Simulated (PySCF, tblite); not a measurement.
# C₄H₁₄AlNS: geometry, infrared bands and NMR shifts

Aim: predict the infrared bands and NMR shifts of C₄H₁₄AlNS (`CCCS[CH2][AlH2-][NH3+]`).

The runs use tblite 0.8.0 and PySCF 2.14.0, with density-fitted response routines of our own; the level of theory stands in each step. All values are computed, except where a source is named. Atoms count from 0, in the outputs and in this text.

## (1) The molecule as given

21 atoms, charge 0, multiplicity 1; geometry from: force field or distance geometry start.

Bonds of the start (Å): C0–C1 1.51, C1–C2 1.51, C2–S3 1.81, S3–C4 1.83, C4–Al5 1.99, Al5–N6 1.92, C0–H7 1.10, C0–H8 1.12, C0–H9 1.12, C1–H10 1.10, C1–H11 1.12, C2–H12 1.12, C2–H13 1.09, C4–H14 1.11, C4–H15 1.09, Al5–H16 1.60, Al5–H17 1.59, N6–H18 1.05, N6–H19 1.07, N6–H20 1.03.

## (2) Optimising the geometry with GFN2-xTB

What the job is given:

```
{"job": {"kind": "relax", "xc": "GFN2-xTB", "basis": "xTB"}, "charge": 0, "multiplicity": 1}
C     -3.217100     0.764000     0.555600
C     -2.296500    -0.323100     0.065400
C     -1.345400     0.341500    -0.898300
S     -0.131800    -0.800400    -1.593100
C      0.944600    -1.274000    -0.190200
Al     2.009800     0.277300     0.446400
N      3.880800    -0.131800     0.335500
H     -3.323100     1.525300    -0.230700
H     -2.694200     1.269500     1.405900
H     -4.178400     0.355800     0.950300
H     -1.763400    -0.726900     0.944800
H     -2.899600    -1.147200    -0.391300
H     -0.824100     1.156300    -0.335900
H     -1.938500     0.780200    -1.705000
H      0.256100    -1.582100     0.620700
H      1.557700    -2.128200    -0.470300
H      1.619100     0.544300     1.974700
H      1.697300     1.620900    -0.353600
H      4.138000    -0.535600    -0.594100
H      4.393300     0.788200     0.496000
H      4.106100    -0.757100     1.121500
```

Command:

```console
> OMP_NUM_THREADS=1 python probes_run.py task.json out
```

The driver reads the jobs from task.json and runs them one after another.

Standard output:

```text
step      E/eV     max force
  0    -623.38342    2.658
  1    -623.63289    1.915
  2    -623.79285    0.950
  3    -623.88002    0.800
  4    -623.95169    0.575
  5    -623.98348    0.422
  6    -624.00571    0.365
  7    -624.02211    0.246
  8    -624.03438    0.214
  9    -624.04435    0.246
 10    -624.05433    0.272
 11    -624.06448    0.241
 12    -624.07525    0.250
 13    -624.08582    0.293
 14    -624.09518    0.274
 15    -624.10299    0.198
 16    -624.10962    0.231
 17    -624.11558    0.169
 18    -624.12079    0.213
 19    -624.12527    0.182
 20    -624.12958    0.216
 21    -624.13453    0.242
 22    -624.14049    0.222
 23    -624.14719    0.219
 24    -624.15381    0.191
 25    -624.15943    0.166
 26    -624.16410    0.161
 27    -624.16902    0.183
 28    -624.17464    0.217
 29    -624.18032    0.205
 30    -624.18551    0.204
 31    -624.19047    0.198
 32    -624.19600    0.184
 33    -624.20193    0.184
 34    -624.20723    0.179
 35    -624.21218    0.188
 36    -624.21789    0.221
 37    -624.22409    0.257
 38    -624.22904    0.197
 39    -624.23188    0.087
 40    -624.23318    0.104
 41    -624.23477    0.128
 42    -624.23695    0.131
 43    -624.24055    0.132
 44    -624.24293    0.125
 45    -624.24519    0.112
 46    -624.24720    0.128
 47    -624.24915    0.121
 48    -624.25063    0.084
 49    -624.25183    0.073
 50    -624.25289    0.074
 51    -624.25400    0.097
 52    -624.25510    0.082
 53    -624.25605    0.075
 54    -624.25689    0.057
 55    -624.25773    0.070
 56    -624.25854    0.077
 57    -624.25927    0.060
 58    -624.25993    0.060
 59    -624.26057    0.047
 60    -624.26116    0.061
 61    -624.26162    0.044
 62    -624.26194    0.044
 63    -624.26221    0.048
 64    -624.26253    0.048
 65    -624.26295    0.057
 66    -624.26344    0.058
 67    -624.26391    0.061
 68    -624.26429    0.039
 69    -624.26460    0.045
 70    -624.26487    0.046
 71    -624.26515    0.057
 72    -624.26550    0.061
 73    -624.26595    0.052
 74    -624.26645    0.061
 75    -624.26692    0.046
 76    -624.26735    0.053
 77    -624.26782    0.056
 78    -624.26845    0.081
 79    -624.26914    0.086
 80    -624.26965    0.055
 81    -624.26995    0.036
 82    -624.27016    0.041
 83    -624.27037    0.041
 84    -624.27061    0.043
 85    -624.27086    0.035
 86    -624.27116    0.039
 87    -624.27159    0.053
 88    -624.27218    0.064
 89    -624.27284    0.069
 90    -624.27348    0.061
 91    -624.27409    0.051
 92    -624.27477    0.064
 93    -624.27557    0.074
 94    -624.27636    0.067
 95    -624.27702    0.077
 96    -624.27772    0.069
 97    -624.27857    0.095
 98    -624.27975    0.104
 99    -624.28116    0.073
100    -624.28227    0.086
101    -624.28353    0.096
102    -624.28594    0.133
103    -624.28861    0.125
104    -624.29110    0.099
105    -624.29290    0.081
106    -624.29379    0.060
107    -624.29447    0.059
108    -624.29548    0.056
109    -624.29673    0.076
110    -624.29747    0.081
111    -624.29810    0.076
112    -624.29870    0.062
113    -624.29925    0.046
114    -624.29990    0.053
115    -624.30029    0.058
116    -624.30096    0.046
117    -624.30162    0.047
118    -624.30199    0.050
119    -624.30251    0.054
120    -624.30331    0.063
121    -624.30457    0.079
122    -624.30636    0.092
123    -624.30856    0.102
124    -624.31069    0.133
125    -624.31242    0.118
126    -624.31391    0.085
127    -624.31498    0.078
128    -624.31583    0.057
129    -624.31665    0.062
130    -624.31745    0.057
131    -624.31807    0.049
132    -624.31866    0.053
133    -624.31931    0.056
134    -624.32005    0.048
135    -624.32069    0.050
136    -624.32123    0.045
137    -624.32174    0.049
138    -624.32228    0.054
139    -624.32282    0.048
140    -624.32331    0.046
141    -624.32367    0.042
142    -624.32395    0.033
143    -624.32420    0.029
144    -624.32439    0.028
145    -624.32453    0.028
146    -624.32464    0.022
147    -624.32473    0.023
148    -624.32482    0.024
149    -624.32493    0.022
150    -624.32508    0.024
151    -624.32525    0.033
152    -624.32541    0.031
153    -624.32556    0.026
154    -624.32569    0.022
155    -624.32581    0.021
156    -624.32589    0.018
157    -624.32595    0.016
158    -624.32600    0.013
159    -624.32605    0.012
160    -624.32609    0.013
161    -624.32614    0.016
162    -624.32618    0.013
163    -624.32622    0.014
164    -624.32625    0.015
165    -624.32629    0.015
166    -624.32632    0.017
167    -624.32635    0.013
168    -624.32638    0.013
169    -624.32640    0.015
170    -624.32643    0.016
171    -624.32645    0.010
172    -624.32647    0.011
173    -624.32649    0.010
174    -624.32651    0.010
```

Relaxation path: (not every step is listed)

```
step  energy from step 0 (eV)  largest force (eV/Å)
   0                   0.0000                2.6583
   1                  -0.2495                1.9150
   2                  -0.4094                0.9498
   3                  -0.4966                0.8002
   4                  -0.5683                0.5753
   5                  -0.6001                0.4216
   6                  -0.6223                0.3646
   7                  -0.6387                0.2458
   8                  -0.6510                0.2145
  24                  -0.7704                0.1909
  40                  -0.8498                0.1042
  56                  -0.8751                0.0773
  72                  -0.8821                0.0605
  88                  -0.8888                0.0645
 104                  -0.9077                0.0995
 120                  -0.9199                0.0631
 136                  -0.9378                0.0446
 152                  -0.9420                0.0310
 168                  -0.9430                0.0129
 169                  -0.9430                0.0154
 170                  -0.9430                0.0157
 171                  -0.9430                0.0103
 172                  -0.9430                0.0107
 173                  -0.9431                0.0100
 174                  -0.9431                0.0102
```

Close pairs (by a distance rule), those that changed most:

```
   bond  before (Å)  after (Å)  change (Å)
 S3–Al5       3.148      2.749      -0.399
 Al5–N6       1.918      2.048      +0.130
 N6–H19       1.065      1.015      -0.050
  C0–H8       1.119      1.088      -0.031
  C0–H9       1.116      1.087      -0.029
 C4–Al5       1.987      2.015      +0.028
 N6–H18       1.046      1.018      -0.028
Al5–H16       1.600      1.573      -0.027
```

The end geometry stands in the next job.

## (3) Vibrational analysis with GFN2-xTB

What the job is given:

```
{"job": {"kind": "ir", "xc": "GFN2-xTB", "basis": "xTB"}, "charge": 0, "multiplicity": 1}
C     -2.797371     0.866302     0.852291
C     -1.932418    -0.208711     0.207486
C     -1.143862     0.349412    -0.958688
S     -0.184071    -0.902135    -1.846597
C      0.869076    -1.600513    -0.499226
Al     1.410417     0.254496     0.070895
N      3.313912    -0.000749     0.781972
H     -3.512436     1.267536     0.136930
H     -2.171093     1.681399     1.208701
H     -3.346086     0.456638     1.696884
H     -1.226518    -0.594937     0.952163
H     -2.553255    -1.038246    -0.139470
H     -0.446526     1.130222    -0.601818
H     -1.799874     0.790263    -1.710037
H      0.267098    -2.351481     0.021468
H      1.627232    -2.159340    -1.065645
H      0.819974     0.850717     1.401165
H      1.852851     1.226543    -1.081183
H      3.963363    -0.349248     0.080406
H      3.602217     0.938442     1.038193
H      3.378449    -0.589668     1.608340
```

Standard output:

```text
mode    cm-1     km/mol
  1      54.8      7.38
  2      83.5     12.23
  3     105.1     10.40
  4     112.8      7.99
  5     123.2      1.37
  6     144.2      1.86
  7     171.8      3.09
  8     206.8      0.49
  9     246.6      0.24
 10     258.5      3.28
 11     296.7     15.02
 12     342.7     28.98
 13     368.7      1.35
 14     378.1     23.55
 15     406.9     34.94
 16     556.2    127.21
 17     585.4      3.31
 18     616.7     29.65
 19     663.6     33.41
 20     710.6    486.94
 21     737.9      4.15
 22     764.4     49.41
 23     771.4    479.97
 24     868.0     10.46
 25     952.1      5.86
 26     998.7     10.46
 27    1044.3      1.01
 28    1086.8      0.97
 29    1091.4     12.46
 30    1117.5      5.53
 31    1210.3    300.38
 32    1215.1      1.64
 33    1235.1      7.61
 34    1263.9      0.24
 35    1335.0      1.28
 36    1410.4      1.61
 37    1416.9      3.40
 38    1437.2      5.40
 39    1475.0      0.86
 40    1485.3     37.46
 41    1493.5     30.17
 42    1499.6      4.05
 43    1501.6      1.92
 44    1653.3    437.38
 45    1667.7    154.23
 46    2765.5     71.28
 47    2876.0     34.93
 48    2912.3     23.31
 49    2925.3     30.15
 50    2973.2     26.07
 51    2987.1     19.31
 52    3029.1     42.14
 53    3033.4     32.85
 54    3038.8     28.63
 55    3369.9     28.35
 56    3382.8     10.86
 57    3403.3     15.73
```

Which atoms move in the most intense modes:

```
cm⁻¹  km/mol                                   atoms
 556   127.2   H16 24 %, H15 17 %, C4 16 %, H17 16 %
 711   486.9                      H17 51 %, H16 33 %
 764    49.4  H13 17 %, H11 15 %, H10 14 %, H12 13 %
 771   480.0            H17 38 %, H16 35 %, Al5 10 %
1210   300.4   H18 28 %, H19 28 %, H20 28 %, N6 16 %
1653   437.4                                H16 86 %
1668   154.2                      H17 87 %, H16 10 %
2766    71.3                                H12 93 %
```

## (4) NMR shieldings: PBE0/pcSseg-1

Same as in step 3 but for these lines:

```diff
@@ -1,2 +1,2 @@
-{"job": {"kind": "ir", "xc": "GFN2-xTB", "basis": "xTB"}, "charge": 0, "multiplicity": 1}
+{"job": {"kind": "nmr", "xc": "PBE0", "basis": "pcSseg-1"}, "charge": 0, "multiplicity": 1}
 C     -2.797371     0.866302     0.852291
```

Level: GIAO PBE0/pcSseg-1 NMR shielding, non-relativistic, gas phase.

Standard output:

```text
coarse grid: 17336 points
cycle   1  E = -855.5605526020  dE =  4.062e-01  |g| = 4.457e-01  |ddm| = 3.910e+00
cycle   2  E = -855.5646785245  dE = -4.126e-03  |g| = 4.601e-01  |ddm| = 9.068e-01
cycle   3  E = -855.6167199840  dE = -5.204e-02  |g| = 6.866e-02  |ddm| = 4.430e-01
cycle   4  E = -855.6178536448  dE = -1.134e-03  |g| = 2.673e-02  |ddm| = 1.076e-01
cycle   5  E = -855.6180337457  dE = -1.801e-04  |g| = 5.960e-03  |ddm| = 3.514e-02
cycle   6  E = -855.6180414885  dE = -7.743e-06  |g| = 2.172e-03  |ddm| = 6.771e-03
final grid: 154672 points
cycle   7  E = -855.6575605299  dE = -3.651e-05  |g| = 1.189e-02  |ddm| = 3.180e-02
cycle   8  E = -855.6575349013  dE =  2.563e-05  |g| = 1.574e-02  |ddm| = 2.375e-02
cycle   9  E = -855.6575938641  dE = -5.896e-05  |g| = 6.434e-04  |ddm| = 1.449e-02
cycle  10  E = -855.6575939617  dE = -9.768e-08  |g| = 2.353e-04  |ddm| = 1.045e-03
cycle  11  E = -855.6575939743  dE = -1.256e-08  |g| = 5.894e-05  |ddm| = 2.252e-04
cycle  12  E = -855.6575939750  dE = -7.140e-10  |g| = 1.734e-05  |ddm| = 7.235e-05
converged SCF energy = -855.6575939750

GIAO shielding tensors (ppm)
atom      isotropic    diamagn.    paramagn.     s11        s22        s33       span
  0 C      171.240     245.907     -74.668    159.885    165.271    188.563     28.678
  1 C      160.037     249.086     -89.049    139.411    167.403    173.298     33.887
  2 C      149.096     256.063    -106.967    127.123    153.683    166.483     39.360
  3 S      529.499    1057.611    -528.111    393.081    509.533    685.883    292.802
  4 C      180.818     254.654     -73.836    160.748    187.633    194.072     33.324
  5 Al     442.363     795.718    -353.355    396.456    451.941    478.692     82.236
  6 N      228.504     317.513     -89.008    218.048    230.216    237.249     19.201
  7 H       30.888      28.619       2.269     26.504     28.818     37.343     10.838
  8 H       30.782      30.068       0.714     26.111     29.778     36.457     10.346
  9 H       30.510      27.925       2.586     25.727     27.560     38.244     12.517
 10 H       29.356      33.120      -3.764     24.298     30.497     33.273      8.975
 11 H       30.256      31.775      -1.519     24.751     30.594     35.422     10.672
 12 H       28.762      33.744      -4.982     23.682     30.045     32.558      8.876
 13 H       29.727      33.118      -3.391     23.945     28.994     36.241     12.297
 14 H       29.850      32.564      -2.713     23.580     29.571     36.401     12.821
 15 H       31.097      32.405      -1.308     26.601     28.071     38.618     12.017
 16 H       27.316      31.910      -4.594     22.471     28.342     31.134      8.663
 17 H       27.291      31.045      -3.755     23.056     27.588     31.228      8.173
 18 H       29.594      28.011       1.583     23.873     26.181     38.728     14.856
 19 H       29.685      28.104       1.581     23.712     25.800     39.542     15.829
 20 H       29.731      28.720       1.011     23.960     25.811     39.423     15.463
```

Run time: 89 s. Hardware: 1 thread of Intel Xeon at 2.50GHz, shared host; peak memory 0.91 GiB.

The references, computed at this level on geometries of the same kind, shield at (ppm): ¹H TMS 31.72, ¹³C TMS 186.9, ¹⁵N NH3 267.7, ³³S CS2 504, ²⁷Al AlH4- 490.0. Their shielding less the atom's gives the shift. The references are single molecules in the gas phase, so shifts against H2O, NH3, PH3, H3PO4 or CFCl3 are not on the usual liquid scales and can be off by tens of ppm. Shifts against hydride references such as AlH4− lie on their own scale. Atoms listed in one row are averaged.

```
        atoms                                     environment  σ (ppm)  δ (ppm)
           C2                             sp3 CH2 bonded to S    149.1     37.8
           C1                                         sp3 CH2    160.0     26.9
           C0                                   methyl carbon    171.2     15.7
           C4                      sp3 CH2 bonded to Al and S    180.8      6.1
     H16, H17         hydrogen on an aluminium bonded to C, N    27.30     4.41
     H12, H13              hydrogen on an sp3 CH2 bonded to S    29.24     2.47
H18, H19, H20  hydrogen on a donor nitrogen of a Lewis adduct    29.67     2.05
     H10, H11                          hydrogen on an sp3 CH2    29.81     1.91
     H14, H15       hydrogen on an sp3 CH2 bonded to Al and S    30.47     1.24
   H7, H8, H9                     hydrogen on a methyl carbon    30.73     0.99
           S3                                  sulfide sulfur      529      -26
          Al5                   aluminium bonded to C, N, 2 H    442.4     47.6
           N6                donor nitrogen of a Lewis adduct    228.5     39.2
```

Charges from the same density, by scheme (e):

```
atoms  Mulliken    IAO  Hirshfeld  ESP fit
   C0     -0.27  -0.42      -0.12    -0.47
   C1     -0.25  -0.24      -0.07     0.32
   C2     -0.42  -0.33      -0.06    -0.32
   S3     -0.05   0.07      -0.03    -0.25
   C4     -0.68  -0.70      -0.24    -0.58
  Al5      0.73   0.57       0.29     0.76
   N6     -0.47  -0.60      -0.16    -0.91
```

Mayer bond orders: C0–C1 1.06, C1–C2 0.98, C2–S3 1.02, S3–C4 0.95, C4–Al5 0.70, Al5–N6 0.37.

## (5) What came out

| quantity | value |
| --- | --- |
| strongest single infrared mode (GFN2-xTB) | 711 cm⁻¹, 487 km/mol |
| zero-point energy (GFN2-xTB) | 105.6 kcal/mol |
| ¹³C shifts against TMS (PBE0/pcSseg-1) | 37.8, 26.9, 15.7, 6.1 ppm |
| ¹H shifts against TMS (PBE0/pcSseg-1, means over atoms taken as alike) | 4.41, 2.47, 2.05, 1.91, 1.24, 0.99 ppm |
| ³³S shifts against CS2 (PBE0/pcSseg-1) | -26 ppm |
| ²⁷Al shifts against AlH4- (PBE0/pcSseg-1) | 47.6 ppm |
| ¹⁵N shifts against NH3 (PBE0/pcSseg-1) | 39.2 ppm |

What this shows: Relaxing lowered the energy by 0.943 eV in 174 steps; the close pair that moved most is S3–Al5, from 3.148 to 2.749 Å. All 57 modes are real, so the xTB geometry is a minimum. The strongest single mode, at 711 cm⁻¹, moves mainly H17 and H16. Unscaled tight-binding wavenumbers are off by several per cent, some by more. Its intensities can rank the bands wrongly. At PBE0/pcSseg-1: The largest span, 293 ppm, is at S3, where the paramagnetic term is -528 ppm.
